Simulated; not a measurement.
# CH4B2O: the cost of one run

All numbers are computed with the Python package of the program. Level of theory: B3LYP/def2-SVPD.

### Step 1. The system

Bond lengths: O1–B2 1.409 Å, B2–B3 1.722 Å, B2–C4 1.546 Å, B3–C4 1.509 Å, O1–H5 1.036 Å, B3–H6 1.208 Å, C4–H7 1.074 Å, C4–H8 1.135 Å. Angles: O1–B2–B3 153.0°, O1–B2–C4 152.1°, B3–B2–C4 54.7°, B2–O1–H5 105.5°, B2–B3–C4 56.7°, B2–B3–H6 152.2°, C4–B3–H6 150.7°, B2–C4–B3 68.6°, B2–C4–H7 117.5°, B2–C4–H8 110.1°, B3–C4–H7 119.8°, B3–C4–H8 111.0°, H7–C4–H8 119.3°.

No structure file is read: the coordinates are typed or built in the script.

### Step 2. The code

File ch4b2o_field.py:

```python
import warnings

import dft
import numpy as np

GEOMETRY = '''
O    -0.49290    1.28090   -1.54420
B    -0.08860    0.44320   -0.48570
B     0.53040    0.16020    1.09640
C     0.26720   -0.94230    0.10000
H    -1.50630    1.44090   -1.39880
H     0.97100    0.54050    2.15490
H     1.09110   -1.47090   -0.34110
H    -0.67980   -1.50960    0.36280
'''


def main() -> None:
    warnings.simplefilter('ignore', dft.DeckWarning)

    geometry = dft.Crystal.molecule()
    for line in GEOMETRY.strip().splitlines():
        symbol, *xyz = line.split()
        geometry = geometry.atom(symbol, [float(v) for v in xyz])

    setup = geometry.calculation()
    setup = setup.basis(gaussian='def2-SVPD')
    setup = setup.functional('B3LYP')
    setup = setup.forces()
    centre = np.mean([site.position_ang for site in geometry.cartesian_sites], axis=0)
    field = 2 * 14.399645 * 2.0 / 40.0 ** 2


    def dipole(axis, sign):
        arm = 40.0 * np.eye(3)[axis]
        pair = [{'charge': sign * 2.0, 'position_ang': (centre - arm).tolist()}, {'charge': -sign * 2.0, 'position_ang': (centre + arm).tolist()}]
        deck = setup.input().set(dft.key.basis.gaussian.point_charges, pair)
        return np.array(dft.Session.from_dict(deck).plan().execute().report['charge_distribution']['dipole_moment_e_ang'])


    print(f'field {field:.4f} V/A')
    alpha = np.array([(dipole(axis, 1) - dipole(axis, -1)) / (2 * field) * 14.399645 for axis in range(3)])
    print('polarisability tensor (A^3)')
    print(np.array2string(alpha, precision=3, suppress_small=True))
    print(f'mean {np.trace(alpha) / 3:.3f} A^3 = {np.trace(alpha) / 3 / 0.14818471:.2f} bohr^3')


if __name__ == '__main__':
    main()
```

### Step 3. The input behind the calls

The package turns the script's settings into the engine's input (first run):

```yaml
crystal:
  periodic: [false, false, false]
  atoms:
    - { symbol: O, position_ang: [-0.4929, 1.2809, -1.5442] }
    - { symbol: B, position_ang: [-0.0886, 0.4432, -0.4857] }
    - { symbol: B, position_ang: [0.5304, 0.1602, 1.0964] }
    - { symbol: C, position_ang: [0.2672, -0.9423, 0.1] }
    - { symbol: H, position_ang: [-1.5063, 1.4409, -1.3988] }
    - { symbol: H, position_ang: [0.971, 0.5405, 2.1549] }
    - { symbol: H, position_ang: [1.0911, -1.4709, -0.3411] }
    - { symbol: H, position_ang: [-0.6798, -1.5096, 0.3628] }
basis:
  gaussian:
    orbitals: def2-SVPD
    point_charges:
      - { charge: 2.0, position_ang: [-39.9884875, -0.007137500000000019, -0.0069624999999999895] }
      - { charge: -2.0, position_ang: [40.0115125, -0.007137500000000019, -0.0069624999999999895] }
hamiltonian:
  xc: b3lyp
output:
  forces: true
```

### Step 4. Launch

Run with:

```bash
> python ch4b2o_field.py
```

**Question.** How long does this script take on 1 thread of Arm Neoverse V2, shared host, and how much memory does it need?

About 25 s, with a peak of 0.26 GiB.
